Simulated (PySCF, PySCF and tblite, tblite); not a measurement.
# C₅H₄FNS: conformers and averaged spectra

Aim: find the conformers of C₅H₄FNS (`C=C(F)c1cncs1`), weigh them, and average their properties.

Computed with tblite 0.8.0 (tight binding) and PySCF 2.14.0 (DFT, with response routines of our own); each step states its level. Atoms count from 0 throughout.

### 1 The starting structure

12 atoms, charge 0, multiplicity 1; geometry from: MMFF94s geometry.

Bonds of the start (Å): C0–C1 1.32, C0–H8 1.09, C0–H9 1.08, C1–C3 1.43, C1–F2 1.35, C3–C4 1.40, C3–S7 1.73, C4–H10 1.09, C4–N5 1.38, C6–H11 1.08, C6–S7 1.71, N5–C6 1.32.

### 2 GFN2-xTB relaxation, conformer 1

Job settings and geometry (Å):

```
{"job": {"xc": "GFN2-xTB", "basis": "xTB", "kind": "relax"}, "charge": 0, "multiplicity": 1}
C     -1.998600     1.232400     0.190400
C     -1.395400     0.059500     0.071800
F     -2.148400    -1.062200     0.058900
C      0.013700    -0.132100    -0.019900
C      0.697000    -1.344800    -0.119000
N      2.071400    -1.277400    -0.204100
C      2.445300    -0.015600    -0.147200
S      1.192700     1.135800     0.005500
H     -3.085000     1.261600     0.256500
H     -1.490200     2.183000     0.225500
H      0.218700    -2.318400    -0.162000
H      3.480100     0.277300    -0.182600
```

Command:

```sh
$ OMP_NUM_THREADS=1 python ens_run.py task.json out
```

The driver reads the study from task.json and runs its stages one after another.

Log:

```text
step      E/eV     max force
  0    -642.29306    2.216
  1    -642.39242    0.657
  2    -642.40262    0.286
  3    -642.40564    0.211
  4    -642.40951    0.129
  5    -642.41062    0.116
  6    -642.41140    0.099
  7    -642.41184    0.069
  8    -642.41218    0.048
  9    -642.41237    0.042
 10    -642.41250    0.032
 11    -642.41250    0.032
 12    -642.41256    0.032
 13    -642.41265    0.024
 14    -642.41269    0.027
 15    -642.41274    0.021
 16    -642.41278    0.017
 17    -642.41281    0.017
 18    -642.41283    0.013
 19    -642.41284    0.013
 20    -642.41285    0.009
 21    -642.41285    0.006
 22    -642.41286    0.006
 23    -642.41286    0.005
 24    -642.41286    0.005
 25    -642.41286    0.005
 26    -642.41287    0.005
 27    -642.41287    0.006
 28    -642.41287    0.007
 29    -642.41288    0.006
 30    -642.41288    0.004
 31    -642.41288    0.003
```

Gain 0.120 eV; displacement 0.03 Å root mean square.

GFN2-xTB relaxation, conformer 2:

Job settings and geometry (Å):

```
{"job": {"xc": "GFN2-xTB", "basis": "xTB", "kind": "relax"}, "charge": 0, "multiplicity": 1}
C     -2.279600    -0.127300    -0.054300
C     -1.234800     0.426000    -0.669100
F     -1.442800     1.247400    -1.699600
C      0.112700     0.186000    -0.276100
C      0.653800    -0.607800     0.749300
N      2.028100    -0.620600     0.849200
C      2.543300     0.159000    -0.079800
S      1.430700     0.935500    -1.108100
H     -3.280200     0.107300    -0.410700
H     -2.214800    -0.800900     0.793800
H      0.079000    -1.203600     1.440600
H      3.605800     0.298300    -0.183100
```

Log:

```text
step      E/eV     max force
  0    -642.19914    2.169
  1    -642.30805    0.536
  2    -642.32359    0.441
  3    -642.33238    0.358
  4    -642.33913    0.199
  5    -642.34022    0.124
  6    -642.34098    0.081
  7    -642.34167    0.062
  8    -642.34193    0.048
  9    -642.34209    0.037
 10    -642.34209    0.037
 11    -642.34214    0.033
 12    -642.34220    0.019
 13    -642.34221    0.017
 14    -642.34224    0.014
 15    -642.34226    0.012
 16    -642.34227    0.012
 17    -642.34228    0.010
 18    -642.34229    0.012
 19    -642.34230    0.008
 20    -642.34230    0.006
 21    -642.34231    0.006
 22    -642.34231    0.008
 23    -642.34231    0.007
 24    -642.34232    0.005
 25    -642.34232    0.005
 26    -642.34232    0.004
 27    -642.34233    0.006
 28    -642.34233    0.005
 29    -642.34233    0.005
 30    -642.34233    0.005
 31    -642.34234    0.004
 32    -642.34234    0.003
```

Relaxing gained 0.143 eV and moved the atoms by 0.03 Å on average (rms).

### 3 Shieldings, conformer 1: mPW1PW91/pcSseg-1 in water

Job settings and geometry (Å):

```
{"job": {"xc": "mPW1PW91", "basis": "pcSseg-1", "solvent": "water", "kind": "nmr", "pop": true}, "charge": 0, "multiplicity": 1}
C     -2.023325     1.235119     0.192576
C     -1.387963     0.074776     0.082153
F     -2.103549    -1.074374     0.050112
C      0.034600    -0.142943    -0.013379
C      0.696459    -1.340116    -0.126993
N      2.038106    -1.253065    -0.198684
C      2.440825    -0.037598    -0.144959
S      1.185604     1.153878     0.002595
H     -3.094958     1.272047     0.256635
H     -1.478382     2.159463     0.220156
H      0.223338    -2.304461    -0.161037
H      3.470444     0.256588    -0.185200
```

Log:

```text
coarse grid: 11688 points
cycle   1  E = -745.4613849213  dE =  1.536e+00  |g| = 5.369e-01  |ddm| = 3.625e+00
cycle   2  E = -745.4039667729  dE =  5.742e-02  |g| = 7.705e-01  |ddm| = 1.116e+00
cycle   3  E = -745.5178499715  dE = -1.139e-01  |g| = 7.967e-02  |ddm| = 6.836e-01
cycle   4  E = -745.5189019795  dE = -1.052e-03  |g| = 4.440e-02  |ddm| = 1.060e-01
cycle   5  E = -745.5193529421  dE = -4.510e-04  |g| = 9.179e-03  |ddm| = 4.776e-02
cycle   6  E = -745.5193713768  dE = -1.843e-05  |g| = 3.289e-03  |ddm| = 1.018e-02
cycle   7  E = -745.5193739228  dE = -2.546e-06  |g| = 8.334e-04  |ddm| = 3.897e-03
final grid: 111872 points
cycle   8  E = -745.5755944749  dE = -2.806e-05  |g| = 6.383e-03  |ddm| = 3.316e-02
cycle   9  E = -745.5755847279  dE =  9.747e-06  |g| = 9.015e-03  |ddm| = 1.496e-02
cycle  10  E = -745.5756043221  dE = -1.959e-05  |g| = 8.844e-04  |ddm| = 9.317e-03
cycle  11  E = -745.5756044917  dE = -1.696e-07  |g| = 2.968e-04  |ddm| = 1.018e-03
cycle  12  E = -745.5756045096  dE = -1.786e-08  |g| = 9.866e-05  |ddm| = 3.228e-04
cycle  13  E = -745.5756045112  dE = -1.592e-09  |g| = 2.140e-05  |ddm| = 9.337e-05
cycle  14  E = -745.5756045113  dE = -1.014e-10  |g| = 7.587e-06  |ddm| = 2.851e-05
converged SCF energy = -745.5756045113

GIAO shielding tensors (ppm)
atom      isotropic    diamagn.    paramagn.     s11        s22        s33       span
  0 C       84.666     259.064    -174.397     -7.213    104.739    156.474    163.686
  1 C       18.820     244.506    -225.685    -82.203     66.913     71.751    153.954
  2 F      289.147     476.628    -187.481    196.611    316.846    353.985    157.374
  3 C       44.398     268.116    -223.718    -21.966     41.600    113.560    135.526
  4 C       41.891     249.244    -207.353    -27.304     35.219    117.759    145.063
  5 N      -79.878     333.867    -413.745   -357.025   -110.767    228.157    585.182
  6 C       23.924     259.417    -235.493    -52.205     20.320    103.658    155.863
  7 S      222.693    1057.711    -835.018    -13.021    309.762    371.337    384.358
  8 H       26.300      28.129      -1.829     24.058     24.138     30.703      6.645
  9 H       26.106      31.780      -5.674     22.735     24.702     30.880      8.145
 10 H       23.676      31.179      -7.504     19.653     23.209     28.164      8.511
 11 H       23.134      29.181      -6.047     19.711     22.328     27.362      7.651
```

It took 24 s on 1 thread of Arm Neoverse V1, shared host.

This run: HOMO -6.94 eV, LUMO -1.72 eV; dipole 3.04 D.

The fields below are evaluated on a grid from the run's orbitals.

Frontier orbitals at mPW1PW91/pcSseg-1, with the share of their density that lies nearest to each atom:

| orbital | energy (eV) | lies on |
| --- | --- | --- |
| HOMO | -6.94 | C0 25 %; C3, C4 about 16 % each; C1, C6 about 12 % each |
| LUMO | -1.72 | C6 18 %; S7 15 %; C0, C3 about 14 % each |

ELF in a plane through or near 12 of the atoms.

Ten even steps from '0' (0.00) to '9' (1.00):
```
0000000000000000000000000000
0000000000000000000000000000
0000000000000000000000000000
0000000000023310000000000000
0000000000378850027710000000
0000178301578970089960000000
0000999954636260299961000000
0001999966826140189954520000
0000599853844840152189981000
0000001466215257485299993000
0000013756436329327479991000
0000169924815845353001310000
0000179987562501677510000000
0000057852599603867840000000
0000001100899903787520000000
0000000000899901333100000000
0000000000277300000000000000
0000000000000000000000000000
0000000000000000000000000000
0000000000000000000000000000
```
The map spans 11.9 Å across and 9.5 Å up, centred on the molecule. Atoms in the plane (x, y in Å): C0 (2.3, 0.6), C1 (1.4, -0.3), F2 (1.7, -1.7), C3 (-0.1, -0.1), C4 (-1.1, -1.1), N5 (-2.3, -0.6), C6 (-2.3, 0.7), S7 (-0.8, 1.5), H8 (3.3, 0.3), H9 (2.1, 1.6), H10 (-0.9, -2.1), H11 (-3.2, 1.3).

log10 of the density (e/Å³) in the same plane.

Values, 10 rows by 14 columns:
```
-4.0 -4.0 -4.0 -4.0 -4.0 -4.0 -4.0 -4.0 -4.0 -4.0 -4.0 -4.0 -4.0 -4.0
-4.0 -4.0 -4.0 -4.0 -3.6 -2.7 -2.4 -2.8 -3.6 -3.8 -4.0 -4.0 -4.0 -4.0
-4.0 -4.0 -3.1 -2.3 -2.1 -1.2 -0.7 -1.4 -2.1 -1.7 -2.2 -3.3 -4.0 -4.0
-4.0 -3.5 -1.7 -0.3 -0.5 -0.1  1.7 -0.5 -1.1  0.2 -0.8 -2.0 -3.1 -4.0
-4.0 -3.4 -1.6 -0.1  1.4  0.1  0.1 -0.4 -0.7  0.4  0.1 -0.8 -2.3 -4.0
-4.0 -3.9 -2.1 -0.7  0.6  0.0  0.1  0.4  1.2  0.1 -0.3 -0.9 -2.4 -4.0
-4.0 -4.0 -2.2 -0.8  0.1  0.2  0.3 -0.8  0.2  0.5 -1.2 -2.5 -3.6 -4.0
-4.0 -4.0 -3.4 -2.1 -1.7 -0.6  0.0 -1.4 -0.2  0.0 -1.4 -3.6 -4.0 -4.0
-4.0 -4.0 -4.0 -4.0 -3.2 -2.2 -1.9 -2.8 -2.3 -2.3 -3.4 -4.0 -4.0 -4.0
-4.0 -4.0 -4.0 -4.0 -4.0 -4.0 -4.0 -4.0 -4.0 -4.0 -4.0 -4.0 -4.0 -4.0
```
The map spans 11.9 Å across and 9.5 Å up, centred on the molecule. Atoms in the plane (x, y in Å): C0 (2.3, 0.6), C1 (1.4, -0.3), F2 (1.7, -1.7), C3 (-0.1, -0.1), C4 (-1.1, -1.1), N5 (-2.3, -0.6), C6 (-2.3, 0.7), S7 (-0.8, 1.5), H8 (3.3, 0.3), H9 (2.1, 1.6), H10 (-0.9, -2.1), H11 (-3.2, 1.3).

On the surface of density 0.002 e/bohr³ the electrostatic potential runs from -1.73 V near N5 to 1.69 V near H11.

### 4 Single-point energy, conformer 1: PBE0/def2-SVP in water

Changed since step 3:

```diff
@@ -1,2 +1,2 @@
-{"job": {"xc": "mPW1PW91", "basis": "pcSseg-1", "solvent": "water", "kind": "nmr", "pop": true}, "charge": 0, "multiplicity": 1}
+{"job": {"xc": "PBE0", "basis": "def2-SVP", "solvent": "water", "kind": "sp"}, "charge": 0, "multiplicity": 1}
 C     -2.023325     1.235119     0.192576
```

Log:

```text
coarse grid: 11688 points
cycle   1  E = -744.6506582222  dE =  1.473e+00  |g| = 5.311e-01  |ddm| = 4.205e+00
cycle   2  E = -744.5920678340  dE =  5.859e-02  |g| = 7.570e-01  |ddm| = 1.200e+00
cycle   3  E = -744.7081961779  dE = -1.161e-01  |g| = 7.703e-02  |ddm| = 7.387e-01
cycle   4  E = -744.7092472184  dE = -1.051e-03  |g| = 4.155e-02  |ddm| = 1.135e-01
cycle   5  E = -744.7096532816  dE = -4.061e-04  |g| = 8.229e-03  |ddm| = 4.751e-02
cycle   6  E = -744.7096683864  dE = -1.510e-05  |g| = 3.149e-03  |ddm| = 1.075e-02
cycle   7  E = -744.7096708153  dE = -2.429e-06  |g| = 7.571e-04  |ddm| = 4.030e-03
final grid: 111872 points
cycle   8  E = -744.7926681115  dE = -1.997e-05  |g| = 8.876e-03  |ddm| = 3.234e-02
cycle   9  E = -744.7926491880  dE =  1.892e-05  |g| = 1.235e-02  |ddm| = 2.387e-02
cycle  10  E = -744.7926891003  dE = -3.991e-05  |g| = 1.148e-03  |ddm| = 1.462e-02
cycle  11  E = -744.7926894098  dE = -3.095e-07  |g| = 2.826e-04  |ddm| = 1.330e-03
cycle  12  E = -744.7926894260  dE = -1.618e-08  |g| = 9.494e-05  |ddm| = 3.473e-04
cycle  13  E = -744.7926894277  dE = -1.680e-09  |g| = 2.193e-05  |ddm| = 1.037e-04
cycle  14  E = -744.7926894278  dE = -1.110e-10  |g| = 8.495e-06  |ddm| = 3.596e-05
converged SCF energy = -744.7926894278
```

Wall time 6.8 s (1 thread of Arm Neoverse V1, shared host).

In short: HOMO -6.84 eV, LUMO -1.57 eV; dipole 2.77 D.

### 5 Shieldings, conformer 2: mPW1PW91/pcSseg-1 in water

Job settings and geometry (Å):

```
{"job": {"xc": "mPW1PW91", "basis": "pcSseg-1", "solvent": "water", "kind": "nmr", "pop": false}, "charge": 0, "multiplicity": 1}
C     -2.313280    -0.128302    -0.051287
C     -1.239271     0.396826    -0.630261
F     -1.407684     1.234208    -1.680540
C      0.141403     0.182673    -0.271144
C      0.662419    -0.598979     0.732292
N      2.003586    -0.600270     0.825247
C      2.543392     0.150176    -0.067312
S      1.439070     0.949397    -1.132261
H     -3.297257     0.108595    -0.411651
H     -2.224920    -0.795543     0.782790
H      0.092791    -1.189757     1.424885
H      3.600950     0.290290    -0.168758
```

Log:

```text
coarse grid: 11688 points
cycle   1  E = -745.4597599159  dE =  1.538e+00  |g| = 5.417e-01  |ddm| = 3.671e+00
cycle   2  E = -745.3999386646  dE =  5.982e-02  |g| = 7.758e-01  |ddm| = 1.087e+00
cycle   3  E = -745.5171256494  dE = -1.172e-01  |g| = 8.312e-02  |ddm| = 6.674e-01
cycle   4  E = -745.5183418531  dE = -1.216e-03  |g| = 4.455e-02  |ddm| = 1.122e-01
cycle   5  E = -745.5187884403  dE = -4.466e-04  |g| = 9.374e-03  |ddm| = 4.800e-02
cycle   6  E = -745.5188072554  dE = -1.882e-05  |g| = 3.185e-03  |ddm| = 1.058e-02
cycle   7  E = -745.5188096690  dE = -2.414e-06  |g| = 8.696e-04  |ddm| = 3.747e-03
final grid: 111872 points
cycle   8  E = -745.5745581107  dE = -2.777e-05  |g| = 6.301e-03  |ddm| = 2.754e-02
cycle   9  E = -745.5745482397  dE =  9.871e-06  |g| = 8.986e-03  |ddm| = 1.488e-02
cycle  10  E = -745.5745676959  dE = -1.946e-05  |g| = 8.873e-04  |ddm| = 9.398e-03
cycle  11  E = -745.5745678609  dE = -1.650e-07  |g| = 2.909e-04  |ddm| = 1.056e-03
cycle  12  E = -745.5745678783  dE = -1.737e-08  |g| = 1.056e-04  |ddm| = 3.216e-04
cycle  13  E = -745.5745678802  dE = -1.890e-09  |g| = 2.389e-05  |ddm| = 9.171e-05
cycle  14  E = -745.5745678803  dE = -1.344e-10  |g| = 8.682e-06  |ddm| = 3.237e-05
converged SCF energy = -745.5745678803

GIAO shielding tensors (ppm)
atom      isotropic    diamagn.    paramagn.     s11        s22        s33       span
  0 C       87.926     260.394    -172.468     -8.073    107.739    164.113    172.186
  1 C       18.558     244.580    -226.022    -83.867     68.950     70.591    154.458
  2 F      275.801     475.615    -199.814    211.961    301.353    314.089    102.128
  3 C       44.492     267.833    -223.341    -18.651     41.109    111.019    129.670
  4 C       41.355     249.759    -208.404    -30.257     37.254    117.069    147.326
  5 N      -82.520     333.670    -416.190   -359.438   -115.283    227.160    586.598
  6 C       24.792     258.851    -234.059    -54.051     21.733    106.693    160.744
  7 S      220.576    1056.950    -836.374    -15.613    292.974    384.367    399.981
  8 H       26.178      28.012      -1.834     23.764     24.122     30.647      6.883
  9 H       25.878      32.649      -6.771     23.169     24.710     29.755      6.585
 10 H       23.265      32.115      -8.850     19.196     23.263     27.335      8.139
 11 H       23.115      28.949      -5.834     19.655     22.350     27.339      7.684
```

Run time: 17 s. Hardware: 1 thread of Arm Neoverse V1, shared host.

This run: HOMO -6.83 eV, LUMO -1.69 eV; dipole 0.45 D.

### 6 Single-point energy, conformer 2: PBE0/def2-SVP in water

Changed since step 5:

```diff
@@ -1,2 +1,2 @@
-{"job": {"xc": "mPW1PW91", "basis": "pcSseg-1", "solvent": "water", "kind": "nmr", "pop": false}, "charge": 0, "multiplicity": 1}
+{"job": {"xc": "PBE0", "basis": "def2-SVP", "solvent": "water", "kind": "sp"}, "charge": 0, "multiplicity": 1}
 C     -2.313280    -0.128302    -0.051287
```

Log:

```text
coarse grid: 11688 points
cycle   1  E = -744.6483741968  dE =  1.475e+00  |g| = 5.377e-01  |ddm| = 4.223e+00
cycle   2  E = -744.5871902553  dE =  6.118e-02  |g| = 7.645e-01  |ddm| = 1.213e+00
cycle   3  E = -744.7071938164  dE = -1.200e-01  |g| = 8.141e-02  |ddm| = 7.492e-01
cycle   4  E = -744.7084452623  dE = -1.251e-03  |g| = 4.135e-02  |ddm| = 1.184e-01
cycle   5  E = -744.7088412610  dE = -3.960e-04  |g| = 8.586e-03  |ddm| = 4.686e-02
cycle   6  E = -744.7088574795  dE = -1.622e-05  |g| = 3.105e-03  |ddm| = 1.081e-02
cycle   7  E = -744.7088598521  dE = -2.373e-06  |g| = 7.812e-04  |ddm| = 3.886e-03
final grid: 111872 points
cycle   8  E = -744.7912953492  dE = -1.969e-05  |g| = 8.862e-03  |ddm| = 2.914e-02
cycle   9  E = -744.7912752673  dE =  2.008e-05  |g| = 1.254e-02  |ddm| = 2.379e-02
cycle  10  E = -744.7913163133  dE = -4.105e-05  |g| = 1.124e-03  |ddm| = 1.475e-02
cycle  11  E = -744.7913165990  dE = -2.857e-07  |g| = 2.832e-04  |ddm| = 1.311e-03
cycle  12  E = -744.7913166155  dE = -1.647e-08  |g| = 1.004e-04  |ddm| = 3.425e-04
cycle  13  E = -744.7913166174  dE = -1.902e-09  |g| = 2.451e-05  |ddm| = 1.067e-04
cycle  14  E = -744.7913166176  dE = -1.373e-10  |g| = 9.846e-06  |ddm| = 4.006e-05
converged SCF energy = -744.7913166176
```

Wall time 6.7 s (1 thread of Arm Neoverse V1, shared host).

In short: HOMO -6.73 eV, LUMO -1.54 eV; dipole 0.40 D.

### 7 The ensemble: properties at mPW1PW91/pcSseg-1 in water

Job settings and geometry (Å):

```
{"job": {"study": "conf", "smiles": "C=C(F)c1cncs1", "search": {"seed": 3702, "n_embed": 60, "ff_keep": 14, "window": 2.5, "nmax": 10, "temps": [298.15, 400, 450, 500, 800], "t_ref": 298.15, "order": 0.0005, "w0": 200.0}, "level": {"nmr": {"xc": "mPW1PW91", "basis": "pcSseg-1", "solvent": "water"}, "sp": {"xc": "PBE0", "basis": "def2-SVP", "solvent": "water"}}, "kind": "conf"}, "charge": 0, "multiplicity": 1}
C     -2.023325     1.235119     0.192576
C     -1.387963     0.074776     0.082153
F     -2.103549    -1.074374     0.050112
C      0.034600    -0.142943    -0.013379
C      0.696459    -1.340116    -0.126993
N      2.038106    -1.253065    -0.198684
C      2.440825    -0.037598    -0.144959
S      1.185604     1.153878     0.002595
H     -3.094958     1.272047     0.256635
H     -1.478382     2.159463     0.220156
H      0.223338    -2.304461    -0.161037
H      3.470444     0.256588    -0.185200
```

Log:

```text
conformer  sym    E(xTB)   E(DFT)   G(298.15 K)  weight  dipole/D
    1     Cs      0.000    0.000    0.000   0.7917    2.771
    2     Cs      1.627    0.913    0.791   0.2082    0.398

mean shielding (ppm) by class
class atoms        298.15 K      400 K      450 K      500 K      800 K
  0 C  0             85.345     85.571     85.653     85.723     85.973
  1 C  1             18.766     18.748     18.741     18.735     18.715
  2 F  2            286.368    285.445    285.107    284.824    283.798
  3 C  3             44.418     44.424     44.427     44.429     44.436
  4 C  4              41.78     41.743     41.729     41.718     41.676
  5 N  5            -80.428    -80.611    -80.678    -80.734    -80.937
  6 C  6             24.105     24.165     24.187     24.205     24.272
  7 S  7            222.252    222.106    222.052    222.007    221.844
  8 H  8             26.275     26.266     26.263      26.26     26.251
  9 H  9             26.058     26.043     26.037     26.032     26.014
 10 H  10             23.59     23.562     23.551     23.542     23.511
 11 H  11             23.13     23.129     23.128     23.128     23.126
```

The search (ETKDG and KDG, MMFF94s, GFN2-xTB) embedded 60 structures, kept 2 distinct ones after the force field and 2 after xTB; 2 were carried on (window 2.5 kcal/mol at the search's own energies). Energies: PBE0/def2-SVP in water with D3(BJ).

The conformers at 298 K:

| no. | group | mirror pair | ΔE xTB | ΔE DFT | ΔG | weight (%) | μ (D) | F2–C1–C3–S7 (°) | A, B, C (GHz) |
| --- | --- | --- | --- | --- | --- | --- | --- | --- | --- |
| 1 | Cs | no | 0.00 | 0.00 | 0.00 | 79.2 | 2.77 | 180 | 3.64, 1.41, 1.02 |
| 2 | Cs | no | 1.63 | 0.91 | 0.79 | 20.8 | 0.40 | 0 | 3.70, 1.43, 1.03 |

Energies in kcal/mol. ΔG holds xTB vibrations and rotation, symmetry numbers and mirror pairs.

Weights (%) by temperature:

| no. | 298 K | 400 K | 450 K | 500 K | 800 K |
| --- | --- | --- | --- | --- | --- |
| 1 | 79.2 | 72.3 | 69.7 | 67.6 | 59.9 |
| 2 | 20.8 | 27.7 | 30.3 | 32.4 | 40.1 |

Other ways of weighting, at the same temperature:

| scheme | 1 | 2 | mean μ (D) |
| --- | --- | --- | --- |
| DFT free energy | 79 | 21 | 2.28 |
| DFT energy, symmetry counted | 82 | 18 | 2.35 |
| DFT energy alone | 82 | 18 | 2.35 |
| xTB energy, symmetry counted | 94 | 6 | 2.63 |
| xTB free energy | 93 | 7 | 2.60 |
| lowest conformer only | 100 | 0 | 2.77 |
| equal weights | 50 | 50 | 1.58 |
| conformers found from three starts alone | 0 | 100 | 0.40 |

Shifts against references run at the same level ($^{1}$H TMS 31.74, $^{13}$C TMS 187.0 ppm of shielding), by class of atoms, at 298 K:

| atoms | environment | no. 1 | no. 2 | average |
| --- | --- | --- | --- | --- |
| C1 | fully substituted alkene carbon | 168.2 | 168.5 | 168.3 |
| C6 | aromatic CH between two ring heteroatoms | 163.1 | 162.2 | 162.9 |
| C4 | aromatic CH next to a ring nitrogen | 145.1 | 145.7 | 145.2 |
| C3 | substituted aromatic carbon next to the ring sulfur | 142.6 | 142.5 | 142.6 |
| C0 | terminal =CH2 carbon | 102.4 | 99.1 | 101.7 |
| H11 | hydrogen on an aromatic CH between two ring heteroatoms | 8.61 | 8.62 | 8.61 |
| H10 | hydrogen on an aromatic CH next to a ring nitrogen | 8.06 | 8.47 | 8.15 |
| H9 | hydrogen on a terminal =CH2 carbon | 5.63 | 5.86 | 5.68 |
| H8 | hydrogen on a terminal =CH2 carbon | 5.44 | 5.56 | 5.46 |
| F2 | vinylic fluorine | 289.1 (σ) | 275.8 (σ) | 286.4 (σ) |
| N5 | pyridine-type nitrogen of an azole | -79.9 (σ) | -82.5 (σ) | -80.4 (σ) |
| S7 | aromatic ring sulfur | 223 (σ) | 221 (σ) | 222 (σ) |

Effective distances for nuclear Overhauser effects, ⟨r⁻⁶⟩^(−1/6) over all pairs of two classes (Å): H8···H9 1.84; H9···H10 3.13.

[end of part 1 of 2]
